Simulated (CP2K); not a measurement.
# GFN0-xTB run of GeSiH6 (Si(GeH3)H3)

What is the energy change on altering one bond length of GeSiH6 (Si(GeH3)H3) at GFN0-xTB? 

Program for the calculation: CP2K 2026.2.

5 further runs of the same task are left out: 5 set aside as unsound or not needed.

## (1) The molecule

GeSiH6: 8 atoms, total charge 0, spin state singlet. SMILES: `[H][Si]([H])([H])[GeH3]`. The shape comes from GFN2-xTB, which is rough for such elements, and wasn't checked as a minimum.

Bond lengths: Si1–Ge2 2.330 Å, Ge2–H3 1.501 Å, Ge2–H4 1.501 Å, Ge2–H5 1.501 Å, Si1–H6 1.463 Å, Si1–H7 1.463 Å, Si1–H8 1.463 Å. Some angles: Si1–Ge2–H3 115.6°, Si1–Ge2–H4 115.4°, Si1–Ge2–H5 115.6°, Ge2–Si1–H6 110.3°, Ge2–Si1–H7 110.4°, Ge2–Si1–H8 110.4°, H3–Ge2–H4 102.9°, H3–Ge2–H5 102.8°, H4–Ge2–H5 102.8°, H6–Si1–H7 108.5°.

## (2) Energy and forces at GFN0-xTB

The input, qs.inp:

```
&GLOBAL
  PROJECT_NAME qs
  RUN_TYPE ENERGY_FORCE
  PRINT_LEVEL MEDIUM
&END GLOBAL
&FORCE_EVAL
  METHOD QS
  &DFT
    CHARGE 0
    MULTIPLICITY 1
    &QS
      METHOD XTB
      EPS_DEFAULT 1.0E-10
      &XTB
        GFN_TYPE 0
        CHECK_ATOMIC_CHARGES F
      &END XTB
    &END QS
    &POISSON
      PERIODIC NONE
      POISSON_SOLVER ANALYTIC
    &END POISSON
    &SCF
      SCF_GUESS ATOMIC
      EPS_SCF 1.0E-06
      MAX_SCF 150
      ADDED_MOS 2
      &DIAGONALIZATION
        ALGORITHM STANDARD
      &END DIAGONALIZATION
      &MIXING
        METHOD DIRECT_P_MIXING
        ALPHA 0.4
      &END MIXING
    &END SCF
    &PRINT
      &MOMENTS
        PERIODIC F
        REFERENCE COM
        MAX_MOMENT 1
      &END MOMENTS
      &MO ON
        ENERGIES T
        OCCUPATION_NUMBERS T
        NDIGITS 6
        &EACH
          QS_SCF 0
        &END EACH
        ADD_LAST NUMERIC
      &END MO
      &HIRSHFELD OFF
      &END HIRSHFELD
    &END PRINT
  &END DFT
  &SUBSYS
    &CELL
      ABC [angstrom] 10.7 10.5 11.5
      PERIODIC NONE
    &END CELL
    &COORD
      Si    -0.003690     0.007840    -1.216370
      Ge     0.002810    -0.006310     1.113860
      H      0.789800     1.092840     1.766280
      H      0.567890    -1.243620     1.748270
      H     -1.343130     0.117350     1.766240
      H      1.366670    -0.010910    -1.729100
      H     -0.671400     1.209080    -1.717810
      H     -0.708940    -1.166280    -1.731380
    &END COORD
    &TOPOLOGY
      &CENTER_COORDINATES
      &END CENTER_COORDINATES
    &END TOPOLOGY
  &END SUBSYS
  &PRINT
    &FORCES ON
    &END FORCES
  &END PRINT
&END FORCE_EVAL
```

Started as:

```console
$ OMP_NUM_THREADS=1 cp2k.psmp -i qs.inp -o qs.out
```

Standard output:

```text
CP2K| version string:                                       CP2K version 2026.2
[...]
 GLOBAL| Method name                                                        CP2K
[...]
 GLOBAL| Run type                                                   ENERGY_FORCE
[...]
                             - Atoms:                                          8
[...]
                             - Spherical basis functions:                     30
[...]
 Number of electrons:                                                         14
[...]
 TB_DIPOLE| Moment [Debye]         -0.00995119       0.01867270      -2.52278601
 TB_DIPOLE| Derivative [a.u.]       0.00000000       0.00000000       0.00000000
[...]
 ENERGY| Total FORCE_EVAL ( QS ) energy [hartree]             -7.295510788513402
 FORCES| Atomic forces [hartree/bohr]
 FORCES|   Atom     x               y               z               |f|
 FORCES|      1  4.16450369E-05 -5.19762571E-05  3.73942053E-03   3.74001361E-03
 FORCES|      2 -2.38852167E-05  1.22885345E-04 -1.09564423E-02   1.09571575E-02
 FORCES|      3  1.51652398E-03  1.97169583E-03  4.76822500E-03   5.37804789E-03
 FORCES|      4  1.08356766E-03 -2.33726792E-03  4.81056658E-03   5.45696720E-03
 FORCES|      5 -2.57137004E-03  1.92655868E-04  4.80153695E-03   5.45012085E-03
 FORCES|      6  1.02805478E-03  3.80045010E-06 -2.39103757E-03   2.60268548E-03
 FORCES|      7 -5.50381037E-04  9.55212434E-04 -2.40345289E-03   2.64422689E-03
 FORCES|      8 -5.24155170E-04 -8.57005749E-04 -2.36881629E-03   2.57303092E-03
 FORCES| Sum     1.60461922E-17  7.32920669E-17  4.72712147E-17
 FORCES| Total atomic force                                       8.86779290E-17
[...]
```

Run time: 0.44 s. Hardware: 1 thread of Arm Neoverse N1, shared host; peak memory 0.14 GiB.

## (3) The distorted shape at the same level

The input, mol.inp:

```
&GLOBAL
  PROJECT mol
  RUN_TYPE ENERGY_FORCE
  PRINT_LEVEL MEDIUM
&END GLOBAL

&FORCE_EVAL
  METHOD Quickstep
  &DFT
    &QS
      METHOD XTB
      EPS_DEFAULT 1.0E-10
      &XTB
        GFN_TYPE 0
        CHECK_ATOMIC_CHARGES F
      &END XTB
    &END QS
    &POISSON
      PERIODIC NONE
      POISSON_SOLVER ANALYTIC
    &END POISSON
    &SCF
      SCF_GUESS ATOMIC
      EPS_SCF 1.0E-06
      MAX_SCF 150
      ADDED_MOS 2
      &DIAGONALIZATION
        ALGORITHM STANDARD
      &END DIAGONALIZATION
      &MIXING
        METHOD DIRECT_P_MIXING
        ALPHA 0.4
      &END MIXING
    &END SCF
    &PRINT
      &MOMENTS
        PERIODIC F
        REFERENCE COM
        MAX_MOMENT 1
      &END MOMENTS
      &MO ON
        ENERGIES T
        OCCUPATION_NUMBERS T
        NDIGITS 6
        &EACH
          QS_SCF 0
        &END EACH
        ADD_LAST NUMERIC
      &END MO
      &HIRSHFELD OFF
      &END HIRSHFELD
    &END PRINT
  &END DFT
  &SUBSYS
    &CELL
      ABC 10.7 10.5 11.7
      PERIODIC NONE
    &END CELL
    &COORD
      Si    -0.004340     0.009255    -1.449383
      Ge     0.002810    -0.006310     1.113860
      H      0.789800     1.092840     1.766280
      H      0.567890    -1.243620     1.748270
      H     -1.343130     0.117350     1.766240
      H      1.366020    -0.009495    -1.962113
      H     -0.672050     1.210495    -1.950823
      H     -0.709590    -1.164865    -1.964393
    &END COORD
    &TOPOLOGY
      &CENTER_COORDINATES
      &END CENTER_COORDINATES
    &END TOPOLOGY
  &END SUBSYS
  &PRINT
    &FORCES ON
    &END FORCES
  &END PRINT
&END FORCE_EVAL
```

Started as:

```console
$ OMP_NUM_THREADS=1 cp2k.psmp -i mol.inp > mol.out 2>&1
```

Standard output:

```text
CP2K| version string:                                       CP2K version 2026.2
[...]
 GLOBAL| Method name                                                        CP2K
[...]
 GLOBAL| Run type                                                   ENERGY_FORCE
[...]
                             - Atoms:                                          8
[...]
                             - Spherical basis functions:                     30
[...]
 Number of electrons:                                                         14
[...]
 TB_DIPOLE| Moment [Debye]         -0.01274611       0.02475858      -3.52751153
 TB_DIPOLE| Derivative [a.u.]       0.00000000       0.00000000       0.00000000
[...]
 ENERGY| Total FORCE_EVAL ( QS ) energy [hartree]             -7.287507508580327
 FORCES| Atomic forces [hartree/bohr]
 FORCES|   Atom     x               y               z               |f|
 FORCES|      1  1.24699285E-04 -2.30442672E-04  3.12656305E-02   3.12667284E-02
 FORCES|      2 -1.30098936E-04  3.65113855E-04 -4.91947925E-02   4.91963194E-02
 FORCES|      3  1.67317493E-03  2.18183222E-03  5.75278178E-03   6.37608065E-03
 FORCES|      4  1.19753312E-03 -2.58567179E-03  5.78855891E-03   6.45191432E-03
 FORCES|      5 -2.83218453E-03  2.09668871E-04  5.78329918E-03   6.44296358E-03
 FORCES|      6  8.79906009E-04 -8.86110264E-06  1.99646121E-04   9.02314622E-04
 FORCES|      7 -4.71105977E-04  8.09137971E-04  1.87479299E-04   9.54878833E-04
 FORCES|      8 -4.41923901E-04 -7.40777348E-04  2.17396644E-04   8.89555571E-04
 FORCES| Sum     7.63820431E-17 -9.76866157E-17  4.11996826E-18
 FORCES| Total atomic force                                       1.24072018E-16
[...]
```

Wall time 0.43 s (1 thread of Arm Neoverse N1, shared host); peak memory 0.14 GiB.

## (4) Results

At GFN0-xTB:

| quantity | value |
| --- | --- |
| first shape: total energy | -7.29551 Eh |
| first shape: dipole moment (from atomic charges alone) | 2.52 D |
| first shape: HOMO energy | -11.41 eV |
| first shape: LUMO energy | -6.55 eV |
| first shape: HOMO–LUMO gap | 4.86 eV |
| first shape: dispersion energy | -6.29 kJ/mol |
| first shape: largest force on an atom | 0.563 eV/Å |
| distorted shape: total energy | -7.28751 Eh |
| distorted shape: dipole moment (from atomic charges alone) | 3.53 D |
| distorted shape: HOMO energy | -11.23 eV |
| distorted shape: LUMO energy | -6.74 eV |
| distorted shape: HOMO–LUMO gap | 4.49 eV |
| distorted shape: dispersion energy | -6.14 kJ/mol |
| distorted shape: largest force on an atom | 2.530 eV/Å |
| energy change with the Si1–Ge2 bond stretched from 2.330 to 2.563 Å | 0.218 eV |

In words: With the Si1–Ge2 bond stretched from 2.330 to 2.563 Å the energy rises by 0.22 eV (21.0 kJ/mol). The first shape isn't relaxed at this level, so the change isn't measured from a minimum. The largest force (first shape) is 0.56 eV/Å: the shape isn't a stationary point for this species at this level. The dipole (first shape) comes from point charges on the atoms alone, without atomic dipoles, so it is partial. The dipole (distorted shape) comes from point charges on the atoms alone, without atomic dipoles, so it is partial.
